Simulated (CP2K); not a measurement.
**IPEA1-xTB run of CH5F3InN (In(NH2Me)F3)**

What is the energy difference between two shapes of CH5F3InN (In(NH2Me)F3) at IPEA1-xTB? 

Program for the calculation: CP2K 2026.2.

1 further run of the same task is left out (set aside as unsound or not needed).

**1. The system as given**

The species is CH5F3InN (11 atoms), meant as a singlet with charge 0. SMILES: `C[NH2]->[In]([F])([F])[F]`. Geometry: a GFN2-xTB relaxation, a rough one for these elements and not checked as a minimum.

Bond lengths: In1–N2 2.253 Å, N2–C3 1.464 Å, In1–F9 1.958 Å, In1–F10 1.959 Å, In1–F11 1.964 Å, N2–H4 1.018 Å, N2–H5 1.018 Å, C3–H6 1.093 Å, C3–H7 1.091 Å, C3–H8 1.090 Å. Some angles: In1–N2–C3 113.7°, N2–In1–F9 97.2°, N2–In1–F10 97.6°, N2–In1–F11 91.8°, F9–In1–F10 118.2°, F9–In1–F11 119.6°, F10–In1–F11 119.5°, In1–N2–H4 106.6°, In1–N2–H5 106.9°, C3–N2–H4 111.0°.

**2. Energy and forces at IPEA1-xTB**

Input file molecule.pdb:

```
HETATM    1 In   MOL A   1      -0.228  -0.368  -1.700  1.00  0.00          IN
HETATM    2 N    MOL A   1      -0.259  -0.430   0.552  1.00  0.00           N
HETATM    3 C    MOL A   1       0.427   0.700   1.181  1.00  0.00           C
HETATM    4 H    MOL A   1       0.168  -1.313   0.825  1.00  0.00           H
HETATM    5 H    MOL A   1      -1.237  -0.464   0.834  1.00  0.00           H
HETATM    6 H    MOL A   1       0.394   0.637   2.272  1.00  0.00           H
HETATM    7 H    MOL A   1       1.465   0.711   0.846  1.00  0.00           H
HETATM    8 H    MOL A   1      -0.045   1.626   0.853  1.00  0.00           H
HETATM    9 F    MOL A   1       1.718  -0.363  -1.917  1.00  0.00           F
HETATM   10 F    MOL A   1      -1.188   1.325  -1.925  1.00  0.00           F
HETATM   11 F    MOL A   1      -1.214  -2.062  -1.821  1.00  0.00           F
END
```

Input file gas.inp:

```
&FORCE_EVAL
  METHOD Quickstep
  &DFT
    &QS
      METHOD XTB
      EPS_DEFAULT 1.0E-10
      &XTB
        GFN_TYPE TBLITE
        &TBLITE
          METHOD IPEA1
        &END TBLITE
        CHECK_ATOMIC_CHARGES F
      &END XTB
    &END QS
    &POISSON
      PERIODIC NONE
      POISSON_SOLVER ANALYTIC
    &END POISSON
    &SCF
      SCF_GUESS ATOMIC
      EPS_SCF 1.0E-07
      MAX_SCF 150
      ADDED_MOS 8
      &DIAGONALIZATION
        ALGORITHM STANDARD
      &END DIAGONALIZATION
      &MIXING
        METHOD DIRECT_P_MIXING
        ALPHA 0.4
      &END MIXING
    &END SCF
    &PRINT
      &MOMENTS
        PERIODIC F
        REFERENCE COM
        MAX_MOMENT 1
      &END MOMENTS
      &MO ON
        ENERGIES T
        OCCUPATION_NUMBERS T
        NDIGITS 6
        &EACH
          QS_SCF 0
        &END EACH
        ADD_LAST NUMERIC
      &END MO
      &HIRSHFELD OFF
      &END HIRSHFELD
    &END PRINT
  &END DFT
  &SUBSYS
    &CELL
      ABC 11 11.7 12.2
      PERIODIC NONE
    &END CELL
    &TOPOLOGY
      COORD_FILE_NAME molecule.pdb
      COORD_FILE_FORMAT PDB
      CONN_FILE_FORMAT OFF
      &CENTER_COORDINATES
      &END CENTER_COORDINATES
    &END TOPOLOGY
  &END SUBSYS
  &PRINT
    &FORCES ON
    &END FORCES
  &END PRINT
&END FORCE_EVAL

&GLOBAL
  PROJECT gas
  RUN_TYPE ENERGY_FORCE
  PRINT_LEVEL MEDIUM
&END GLOBAL
```

The run is started by

```sh
$ OMP_NUM_THREADS=1 cp2k.psmp -i gas.inp -o gas.out
```

Output:

```text
CP2K| version string:                                       CP2K version 2026.2
[...]
 GLOBAL| Method name                                                        CP2K
[...]
 GLOBAL| Run type                                                   ENERGY_FORCE
[...]
                             - Atoms:                                         11
[...]
                             - Spherical basis functions:                     44
[...]
 Number of electrons:                                                         38
[...]
  *** SCF run converged in    27 steps ***
[...]
  Fermi energy:                                                -0.32579598807598
[...]
 TB_DIPOLE| Moment [Debye]          0.21700114       0.32554338       5.76006658
 TB_DIPOLE| Derivative [a.u.]       0.00000000       0.00000000       0.00000000
[...]
 ENERGY| Total FORCE_EVAL ( QS ) energy [hartree]            -26.843398230268861
 FORCES| Atomic forces [hartree/bohr]
 FORCES|   Atom     x               y               z               |f|
 FORCES|      1 -6.72558463E-04 -6.45474930E-04  1.84348004E-02   1.84583542E-02
 FORCES|      2  5.55178712E-04  2.05575493E-03 -2.92888987E-02   2.93662040E-02
 FORCES|      3  2.55261560E-03  2.60755015E-03  6.31335404E-05   3.64954107E-03
 FORCES|      4 -1.88053098E-03  1.11890058E-03  6.08472882E-03   6.46624003E-03
 FORCES|      5  2.16821394E-03 -1.25366796E-03  5.84369917E-03   6.35780269E-03
 FORCES|      6 -1.22696622E-03 -1.98720793E-03 -1.84713769E-03   2.97764321E-03
 FORCES|      7 -9.32165328E-04 -6.54728035E-04  1.64473730E-03   2.00069033E-03
 FORCES|      8 -5.80722087E-04 -6.31725137E-04  1.29969434E-03   1.55740816E-03
 FORCES|      9 -2.45835258E-02  1.35250230E-04  4.57704067E-05   2.45839404E-02
 FORCES|     10  1.24775604E-02 -2.15505849E-02  2.87519353E-04   2.49038127E-02
 FORCES|     11  1.21229002E-02  2.08059330E-02 -2.56804696E-03   2.42166559E-02
 FORCES| Sum     1.28369537E-16 -3.12250226E-17  7.28583860E-17
 FORCES| Total atomic force                                       1.50871086E-16
[...]
```

Run time: 2 s. Hardware: 1 thread of Intel Xeon Platinum 8488C (Sapphire Rapids), shared host; peak memory 0.19 GiB.

**3. The distorted shape, same level**

Input file molecule.pdb:

```
HETATM    1 In   MOL A   1      -0.233  -0.375  -1.720  1.00  0.00          IN
HETATM    2 N    MOL A   1      -0.259  -0.454   0.544  1.00  0.00           N
HETATM    3 C    MOL A   1       0.430   0.728   1.189  1.00  0.00           C
HETATM    4 H    MOL A   1       0.155  -1.329   0.839  1.00  0.00           H
HETATM    5 H    MOL A   1      -1.208  -0.459   0.856  1.00  0.00           H
HETATM    6 H    MOL A   1       0.383   0.655   2.280  1.00  0.00           H
HETATM    7 H    MOL A   1       1.461   0.724   0.844  1.00  0.00           H
HETATM    8 H    MOL A   1      -0.058   1.616   0.844  1.00  0.00           H
HETATM    9 F    MOL A   1       1.688  -0.383  -1.923  1.00  0.00           F
HETATM   10 F    MOL A   1      -1.173   1.340  -1.927  1.00  0.00           F
HETATM   11 F    MOL A   1      -1.192  -2.059  -1.797  1.00  0.00           F
END
```

Input file molecule.inp:

```
&FORCE_EVAL
   METHOD QS
   &DFT
      CHARGE 0
      MULTIPLICITY 1
      # Quickstep
      &QS
         METHOD XTB
         EPS_DEFAULT 1.0E-10
         &XTB
            GFN_TYPE TBLITE
            &TBLITE
               METHOD IPEA1
            &END TBLITE
            CHECK_ATOMIC_CHARGES F
         &END XTB
      &END QS
      # cluster boundary conditions
      &POISSON
         PERIODIC NONE
         POISSON_SOLVER ANALYTIC
      &END POISSON
      # self-consistent field
      &SCF
         SCF_GUESS ATOMIC
         EPS_SCF 1.0E-07
         MAX_SCF 150
         ADDED_MOS 8
         &DIAGONALIZATION
            ALGORITHM STANDARD
         &END DIAGONALIZATION
         &MIXING
            METHOD DIRECT_P_MIXING
            ALPHA 0.4
         &END MIXING
      &END SCF
      # extra output
      &PRINT
         &MOMENTS
            PERIODIC F
            REFERENCE COM
            MAX_MOMENT 1
         &END MOMENTS
         &MO ON
            ENERGIES T
            OCCUPATION_NUMBERS T
            NDIGITS 6
            &EACH
               QS_SCF 0
            &END EACH
            ADD_LAST NUMERIC
         &END MO
         &HIRSHFELD OFF
         &END HIRSHFELD
      &END PRINT
   &END DFT
   # structure
   &SUBSYS
      &CELL
         ABC [angstrom] 10.9 11.7 12.2
         PERIODIC NONE
      &END CELL
      &TOPOLOGY
         COORD_FILE_NAME molecule.pdb
         COORD_FILE_FORMAT PDB
         CONN_FILE_FORMAT OFF
         &CENTER_COORDINATES
         &END CENTER_COORDINATES
      &END TOPOLOGY
   &END SUBSYS
   # extra output
   &PRINT
      &FORCES ON
      &END FORCES
   &END PRINT
&END FORCE_EVAL
&GLOBAL
   PROJECT molecule
   RUN_TYPE ENERGY_FORCE
   PRINT_LEVEL MEDIUM
&END GLOBAL
```

The run is started by

```sh
$ OMP_NUM_THREADS=1 cp2k.psmp -i molecule.inp -o molecule.out
```

Output:

```text
CP2K| version string:                                       CP2K version 2026.2
[...]
 GLOBAL| Method name                                                        CP2K
[...]
 GLOBAL| Run type                                                   ENERGY_FORCE
[...]
                             - Atoms:                                         11
[...]
                             - Spherical basis functions:                     44
[...]
 Number of electrons:                                                         38
[...]
  *** SCF run converged in    29 steps ***
[...]
  Fermi energy:                                                -0.32265255700308
[...]
 TB_DIPOLE| Moment [Debye]          0.25730068       0.32077276       5.66511391
 TB_DIPOLE| Derivative [a.u.]       0.00000000       0.00000000       0.00000000
[...]
 ENERGY| Total FORCE_EVAL ( QS ) energy [hartree]            -26.842564852475174
 FORCES| Atomic forces [hartree/bohr]
 FORCES|   Atom     x               y               z               |f|
 FORCES|      1 -2.90213123E-03  3.62360464E-03  2.24135410E-02   2.28892922E-02
 FORCES|      2  2.47859542E-02  3.12716895E-02 -2.21468980E-02   4.56371250E-02
 FORCES|      3 -2.30914664E-03 -3.53975983E-02 -6.91801613E-03   3.61411271E-02
 FORCES|      4  3.06463343E-03 -2.31065043E-03  7.50122461E-03   8.42611738E-03
 FORCES|      5 -1.90765075E-02 -3.32510536E-03  9.30671456E-03   2.14845153E-02
 FORCES|      6 -4.54199881E-04 -1.49435214E-03 -5.00516353E-03   5.24319062E-03
 FORCES|      7  1.40314079E-03  1.32871651E-03  2.78807471E-03   3.39229306E-03
 FORCES|      8 -6.88556682E-03  1.23990701E-02 -2.95132258E-03   1.44864859E-02
 FORCES|      9 -1.98599440E-02  3.35263946E-04 -9.94389258E-04   1.98876491E-02
 FORCES|     10  1.28489552E-02 -2.34419509E-02  3.22743994E-04   2.67343389E-02
 FORCES|     11  9.38481243E-03  1.70113125E-02 -4.31650934E-03   1.99020529E-02
 FORCES| Sum     1.73472348E-16 -8.32667268E-17  1.88217497E-16
 FORCES| Total atomic force                                       2.69168775E-16
[...]
```

It took 2 s on 1 thread of Intel Xeon Platinum 8488C (Sapphire Rapids), shared host; peak memory 0.19 GiB.

**4. What came out**

Level: IPEA1-xTB.

| quantity | value |
| --- | --- |
| first shape: total energy | -26.84340 Eh |
| first shape: dipole moment (from atomic charges alone) | 5.77 D |
| first shape: HOMO energy | -13.30 eV |
| first shape: LUMO energy | -7.99 eV |
| first shape: HOMO–LUMO gap | 5.32 eV |
| first shape: largest force on an atom | 1.510 eV/Å |
| distorted shape: total energy | -26.84256 Eh |
| distorted shape: dipole moment (from atomic charges alone) | 5.68 D |
| distorted shape: HOMO energy | -13.38 eV |
| distorted shape: LUMO energy | -7.90 eV |
| distorted shape: HOMO–LUMO gap | 5.48 eV |
| distorted shape: largest force on an atom | 2.347 eV/Å |
| energy change with the atoms displaced | 0.023 eV |

In words: With the atoms displaced the energy rises by 0.02 eV (0.5 kcal/mol). The first shape isn't relaxed at this level, so the change isn't measured from a minimum. The largest force (first shape) is 1.51 eV/Å: the shape isn't a stationary point for this species at this level. The dipole (first shape) comes from point charges on the atoms alone, without atomic dipoles, so it is partial. The dipole (distorted shape) comes from point charges on the atoms alone, without atomic dipoles, so it is partial.
